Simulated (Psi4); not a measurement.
# CH4BI (SMILES CBI), step by step

Aim: a geometry optimisation (B3LYP/def2-SVP), then the harmonic vibrations, then the vertical excitations (TDA-B3LYP/def2-SVP) of CH4BI. 

The calculation is run with Psi4 1.11.

### 1 Starting point

The species is CH4BI (7 atoms), meant as a singlet with charge 0. SMILES: `CBI`. The shape is that of a PBE0-D4/def2-TZVP optimisation. The run starts from this shape.

Bond lengths: C1–B2 1.545 Å, B2–I3 2.124 Å, C1–H4 1.089 Å, C1–H5 1.098 Å, C1–H6 1.097 Å, B2–H7 1.192 Å. Angles: C1–B2–I3 122.2°, C1–B2–H7 123.2°, I3–B2–H7 114.6°, B2–C1–H4 115.8°, B2–C1–H5 108.6°, B2–C1–H6 109.0°, H4–C1–H5 109.0°, H4–C1–H6 109.2°, H5–C1–H6 104.8°.

### 2 A geometry optimisation at B3LYP/def2-SVP (density fitting, core potential) (run 1)

The input, job.py:

```python
import psi4

psi4.set_memory('1600 MB')
psi4.set_num_threads(1)
psi4.core.set_output_file('output.dat', False)

molecule = psi4.geometry("""
0 1
C     -1.20753499     0.01644062    -0.74152853
B      1.34605192    -0.38153570     0.61869633
I      2.92529604     2.38672410     3.05757687
H     -2.16751586     1.79259420    -0.34109557
H     -0.89724196    -0.13624925    -2.78734603
H     -2.47232869    -1.56053583    -0.27835666
H      2.58892479    -2.24575053     0.38588207
units bohr
symmetry c1
""")

options = {'basis': 'def2-SVP', 'reference': 'rks', 'geom_maxiter': 60}
psi4.set_options(options)

e_tot = psi4.optimize("b3lyp")
print(f'b3lyp energy: {e_tot:.10f} Eh')
print(molecule.to_string(dtype='xyz', units='Angstrom'))
for k, v in sorted(psi4.core.scalar_variables().items()):
    print(f'{k:45s} {v:18.10f}')
```

The run is started by

```sh
$ python job.py
```

output.dat:

```text
[...]
    !!!  WARNING: ECP capability is in beta. Please check occupations closely.  !!!
[...]
  Running in c1 symmetry.
[...]
  Nuclear repulsion =   98.781457858958944
[...]
  Multiplicity = 1
[...]
  Nalpha       = 20
  Nbeta        = 20
[...]
    Number of basis functions: 74
[...]
   @DF-RKS iter   1:  -362.82109370097879   -2.91371e+00   9.95912e-03 DIIS/ADIIS
[...]
    !!!  WARNING: ECP capability is in beta. Please check occupations closely.  !!!
[...]
   @DF-RKS iter   7:  -363.13592097057159   -1.25056e-12   1.60720e-09 DIIS
[...]
  @DF-RKS Final Energy:  -363.13592097057159
   => Energetics <=
    Nuclear Repulsion Energy =             97.7973191070072261
    One-Electron Energy =                -799.0373048152771389
    Two-Electron Energy =                 365.0522043552446121
    DFT Exchange-Correlation Energy =     -26.9481396175462322
    Empirical Dispersion Energy =           0.0000000000000000
    VV10 Nonlocal Energy =                  0.0000000000000000
    Total Energy =                       -363.1359209705715898
[...]
 Multipole Moments:
 ------------------------------------------------------------------------------------
     Multipole            Electronic (a.u.)      Nuclear  (a.u.)        Total (a.u.)
 ------------------------------------------------------------------------------------
 L = 1.  Multiply by 2.5417464519 to convert [e a0] to [Debye]
 Dipole X            :         26.0591776          -26.4581260           -0.3989484
 Dipole Y            :         21.3188191          -21.5388709           -0.2200518
 Dipole Z            :         27.4022441          -27.7691025           -0.3668585
 Magnitude           :                                                    0.5849511
[...]
  -Total Gradient:
     Atom            X                  Y                   Z
    ------   -----------------  -----------------  -----------------
       1       -0.000049123713    -0.000042303713     0.000093660076
       2        0.000169959360     0.000064040333    -0.000185313413
       3       -0.000035054889    -0.000010692176     0.000028162247
       4        0.000002941408     0.000020224460     0.000022087266
       5        0.000021440962     0.000013808094    -0.000006062848
       6       -0.000038849376    -0.000000675785    -0.000015566442
       7       -0.000041785479    -0.000057855875     0.000075105751
[...]
```

Standard output:

```text
Some dependencies such as QCElemental have not yet finished migration to pydantic v2. If issues are encountered please downgrade pydantic or upgrade QCElemental as appropriate
	Previous geometry is closer to target in internal coordinates, so using that one.

	Best geometry has RMS(Delta(q)) = 6.14e-07

Optimizer: Optimization complete!
b3lyp energy: -363.1359209706 Eh
7
0 1 BCH4I
C                    -1.928241833244    -1.018531559141    -1.728284249892
B                    -0.568685226628    -1.227889749204    -1.004395346225
I                     0.284976872302     0.244631234513     0.305723129583
H                    -2.445656492496    -0.072369737524    -1.519378722694
H                    -1.760526064481    -1.103802169464    -2.819488746375
H                    -2.599585301523    -1.862344148539    -1.478556685055
H                     0.093185858359    -2.224506343652    -1.128748064302

CURRENT ENERGY                                   -363.1359209706
CURRENT REFERENCE ENERGY                         -363.1359209706
DD SOLVATION ENERGY                                 0.0000000000
DFT FUNCTIONAL TOTAL ENERGY                      -363.1359209706
DFT TOTAL ENERGY                                 -363.1359209706
DFT VV10 ENERGY                                     0.0000000000
DFT XC ENERGY                                     -26.9481396175
GRID ELECTRONS ALPHA                               20.0000014356
GRID ELECTRONS BETA                                20.0000014356
GRID ELECTRONS TOTAL                               40.0000028712
NUCLEAR REPULSION ENERGY                           97.7973191070
ONE-ELECTRON ENERGY                              -799.0373048153
OPTIMIZATION ITERATIONS                             4.0000000000
PCM POLARIZATION ENERGY                             0.0000000000
PE ENERGY                                           0.0000000000
SCF ITERATION ENERGY                             -363.1359209706
SCF ITERATIONS                                      7.0000000000
SCF TOTAL ENERGY                                 -363.1359209706
TWO-ELECTRON ENERGY                               365.0522043552
XC GRID RADIAL POINTS                              75.0000000000
XC GRID SPHERICAL POINTS                          302.0000000000
XC GRID TOTAL POINTS                           149865.0000000000
```

Wall time 22 s (1 thread of Intel Xeon 6975P-C (Granite Rapids), shared host); peak memory 0.55 GiB.

The path in brief:

| step | energy from the first frame kept (eV) | largest force (eV/Å) |
| --- | --- | --- |
| 0 | 0.0000 | 0.3736 |
| 1 | -0.0110 | 0.1373 |
| 2 | -0.0118 | 0.0102 |
| 3 | -0.0118 | 0.0133 |

After the run. Bond lengths: C1–B2 1.554 Å, B2–I3 2.148 Å, C1–H4 1.098 Å, C1–H5 1.107 Å, C1–H6 1.107 Å, B2–H7 1.203 Å. Angles: C1–B2–I3 122.6°, C1–B2–H7 123.0°, I3–B2–H7 114.4°, B2–C1–H4 116.1°, B2–C1–H5 108.4°, B2–C1–H6 108.8°, H4–C1–H5 109.0°, H4–C1–H6 109.2°, H5–C1–H6 104.8°.

### 3 Vibrational wavenumbers at B3LYP/def2-SVP (density fitting, core potential) (run 2)

The input, input.in:

```
memory 1600 MB

molecule {
  0 1
  C     -0.661233     0.001412    -0.412127
  B      0.698323    -0.207946     0.311762
  I      1.551986     1.264575     1.621881
  H     -1.178648     0.947574    -0.203221
  H     -0.493517    -0.083858    -1.503331
  H     -1.332577    -0.842400    -0.162399
  H      1.360194    -1.204562     0.187409
}

set globals {
  t 600.0
  rotational_symmetry_number 1
}

result = freq('b3lyp/def2-SVP')
print_variables()
```

The run is started by

```sh
$ psi4 -n 1 input.in input.out
```

input.out:

```text
[...]
    !!!  WARNING: ECP capability is in beta. Please check occupations closely.  !!!
[...]
  Running in c1 symmetry.
[...]
  Nuclear repulsion =   97.797309191469836
[...]
  Multiplicity = 1
[...]
  Nalpha       = 20
  Nbeta        = 20
[...]
    Number of basis functions: 74
[...]
   @DF-RKS iter   1:  -362.82574376117935   -2.95295e+00   9.89293e-03 DIIS/ADIIS
[...]
   @DF-RKS iter  11:  -363.13592084176298   -2.55795e-12   4.17847e-09 DIIS
[...]
  @DF-RKS Final Energy:  -363.13592084176298
   => Energetics <=
    Nuclear Repulsion Energy =             97.7953876898217516
    One-Electron Energy =                -799.0333612981244187
    Two-Electron Energy =                 365.0500444851168709
    DFT Exchange-Correlation Energy =     -26.9479917185771498
    Empirical Dispersion Energy =           0.0000000000000000
    VV10 Nonlocal Energy =                  0.0000000000000000
    Total Energy =                       -363.1359208417629816
[...]
  -Total Gradient:
     Atom            X                  Y                   Z
    ------   -----------------  -----------------  -----------------
       1        0.000091154397     0.000067223662    -0.000080830070
       2        0.000098632533     0.000091888499    -0.000061547057
       3       -0.000035255037     0.000030820719     0.000019800231
       4       -0.000003813932     0.000006783853     0.000020753441
       5        0.000087816533     0.000098229724    -0.000037216621
       6       -0.000180015482    -0.000171671750     0.000164167807
       7       -0.000028964152    -0.000136682415    -0.000013108662
[...]
  ==> Harmonic Vibrational Analysis <==
[...]
  Freq [cm^-1]                 66.6743             255.5159            516.8304
[...]
  IR activ [km/mol]             1.5446              0.8243             28.8290
[...]
  Freq [cm^-1]                 628.6314            819.5357            861.8536
[...]
  IR activ [km/mol]             0.0505             15.1355             18.0946
[...]
  Freq [cm^-1]                1028.0905           1100.3098           1310.0401
[...]
  IR activ [km/mol]            16.3031             222.9329            67.2703
[...]
  Freq [cm^-1]                1420.3833           1426.6151           2644.3045
[...]
  IR activ [km/mol]             6.1936              4.5364             98.0775
[...]
  Freq [cm^-1]                3004.6677           3062.0082           3139.4747
[...]
  IR activ [km/mol]             0.4605              2.1250              6.1464
[...]
  Total E_0, Enthalpy at 0 [K]                                                         -363.08743032 [Eh]
[...]
  Total H, Enthalpy at  600.00 [K]                                                     -363.07216785 [Eh]
[...]
```

Standard output:

```text
Warning: used thermodynamics relations inappropriate for low-frequency modes: ['66.6743' '255.5159' '516.8304']
```

Wall time 2.7 min (1 thread of Intel Xeon 6975P-C (Granite Rapids), shared host); peak memory 0.55 GiB.

### 4 The vertical excitations at TDA-B3LYP/def2-SVP (density fitting, core potential, save jk yes) (run 3)

The input, calc.py:

```python
import psi4

psi4.set_memory('1600 MB')
psi4.set_num_threads(1)
psi4.core.set_output_file('output.dat', False)

molecule = psi4.geometry("""
C     -0.661233     0.001412    -0.412127
B      0.698323    -0.207946     0.311762
I      1.551986     1.264575     1.621881
H     -1.178648     0.947574    -0.203221
H     -0.493517    -0.083858    -1.503331
H     -1.332577    -0.842400    -0.162399
H      1.360194    -1.204562     0.187409
units angstrom
""")

psi4.set_options({
    'basis': 'def2-SVP',
    'save_jk': True,
})

from psi4.driver.procrouting.response.scf_response import tdscf_excitations
energy_value, wavefunction = psi4.energy("b3lyp", return_wfn=True)
states = tdscf_excitations(wavefunction, states=4, tda=True)
for k, s in enumerate(states, 1):
    print(f"root {k}: {s['EXCITATION ENERGY'] * 27.211386:.4f} eV  f = {s['OSCILLATOR STRENGTH (LEN)']:.4f}  {s['SYMMETRY']}")
print(f'b3lyp energy: {energy_value:.10f} Eh')
```

The run is started by

```sh
$ python calc.py
```

output.dat:

```text
[...]
    !!!  WARNING: ECP capability is in beta. Please check occupations closely.  !!!
[...]
  Running in c1 symmetry.
[...]
  Nuclear repulsion =   97.797309191469836
[...]
  Multiplicity = 1
[...]
  Nalpha       = 20
  Nbeta        = 20
[...]
    Number of basis functions: 74
[...]
   @DF-RKS iter   1:  -362.82570301744931   -2.95080e+00   9.88713e-03 ADIIS/DIIS
[...]
   @DF-RKS iter   8:  -363.13592097014902   -3.18569e-08   6.34545e-07 DIIS
[...]
    Orbital Energies [Eh]
    ---------------------
    Doubly Occupied:
       1A    -10.184115     2A     -6.836752     3A     -6.810697
       4A     -4.859546     5A     -4.852965     6A     -4.849243
       7A     -1.908693     8A     -1.906748     9A     -1.903636
      10A     -1.897896    11A     -1.897600    12A     -0.719898
      13A     -0.689499    14A     -0.478404    15A     -0.425078
      16A     -0.414866    17A     -0.367112    18A     -0.325248
      19A     -0.279837    20A     -0.257197
[...]
  @DF-RKS Final Energy:  -363.13592097014902
   => Energetics <=
    Nuclear Repulsion Energy =             97.7973091914698358
    One-Electron Energy =                -799.0370376534523302
    Two-Electron Energy =                 365.0519390890281670
    DFT Exchange-Correlation Energy =     -26.9481315971946707
    Empirical Dispersion Energy =           0.0000000000000000
    VV10 Nonlocal Energy =                  0.0000000000000000
    Total Energy =                       -363.1359209701490158
[...]
 Multipole Moments:
 ------------------------------------------------------------------------------------
     Multipole            Electronic (a.u.)      Nuclear  (a.u.)        Total (a.u.)
 ------------------------------------------------------------------------------------
 L = 1.  Multiply by 2.5417464519 to convert [e a0] to [Debye]
 Dipole X            :         26.0592075          -26.4581348           -0.3989273
 Dipole Y            :         21.3188053          -21.5388702           -0.2200649
 Dipole Z            :         27.4022578          -27.7691098           -0.3668520
 Magnitude           :                                                    0.5849375
[...]
                                    Excitation Energy         Total Energy        Oscillator Strength             Rotatory Strength
[...]
Excited State    1 (1 A):   0.15150 au   300.75 nm f = 0.0000
[...]
Excited State    2 (1 A):   0.19986 au   227.98 nm f = 0.1315
[...]
Excited State    3 (1 A):   0.21368 au   213.23 nm f = 0.0001
[...]
Excited State    4 (1 A):   0.24701 au   184.46 nm f = 0.0008
[...]
```

On the terminal:

```text
root 1: 4.1225 eV  f = 0.0000  A
root 2: 5.4383 eV  f = 0.1315  A
root 3: 5.8145 eV  f = 0.0001  A
root 4: 6.7216 eV  f = 0.0008  A
b3lyp energy: -363.1359209701 Eh
```

It took 11 s on 1 thread of Intel Xeon 6975P-C (Granite Rapids), shared host; peak memory 0.51 GiB.

The roots found:

| excited state | energy (eV) | strength | label |
| --- | --- | --- | --- |
| 1 | 4.122 | 0.0000 | A 1 |
| 2 | 5.438 | 0.1315 | A 1 |
| 3 | 5.814 | 0.0001 | A 1 |
| 4 | 6.722 | 0.0008 | A 1 |

### 5 Summary of results

| quantity | value |
| --- | --- |
| run 1, B3LYP/def2-SVP: total energy at the end | -363.13592 Eh |
| run 1, B3LYP/def2-SVP: dipole moment | 1.49 D |
| run 1, B3LYP/def2-SVP: HOMO energy | -7.00 eV |
| run 1, B3LYP/def2-SVP: LUMO energy | -1.73 eV |
| run 1, B3LYP/def2-SVP: HOMO–LUMO gap | 5.27 eV |
| run 2, B3LYP/def2-SVP: lowest harmonic wavenumber | 67 cm⁻¹ |
| run 2, B3LYP/def2-SVP: highest harmonic wavenumber | 3139 cm⁻¹ |
| run 2, B3LYP/def2-SVP: zero-point energy | 127.3 kJ/mol |
| run 2, B3LYP/def2-SVP: ideal-gas entropy at 600 K (symmetry number 1 as used) | 86.8 cal/(mol K) |
| run 3, TDA-B3LYP/def2-SVP: ground-state or mean-field energy | -363.13592 Eh |
| run 3, TDA-B3LYP/def2-SVP: dipole moment (B3LYP Kohn–Sham density) | 1.49 D |
| run 3, TDA-B3LYP/def2-SVP: HOMO energy (B3LYP Kohn–Sham orbitals) | -7.00 eV |
| run 3, TDA-B3LYP/def2-SVP: LUMO energy (B3LYP Kohn–Sham orbitals) | -1.73 eV |
| run 3, TDA-B3LYP/def2-SVP: HOMO–LUMO gap (B3LYP Kohn–Sham orbitals) | 5.27 eV |
| run 3, TDA-B3LYP/def2-SVP: lowest excitation energy | 4.12 eV |

What this shows: The optimisation (run 1, B3LYP/def2-SVP) took 4 steps and changed the energy by -0.012 eV. All 15 modes (run 2, B3LYP/def2-SVP) are real, so the shape is a minimum at this level. The brightest of the 4 transitions from the ground state lies at 5.44 eV (228 nm, f = 0.132); the lowest, at 4.12 eV, has f = 0.000.
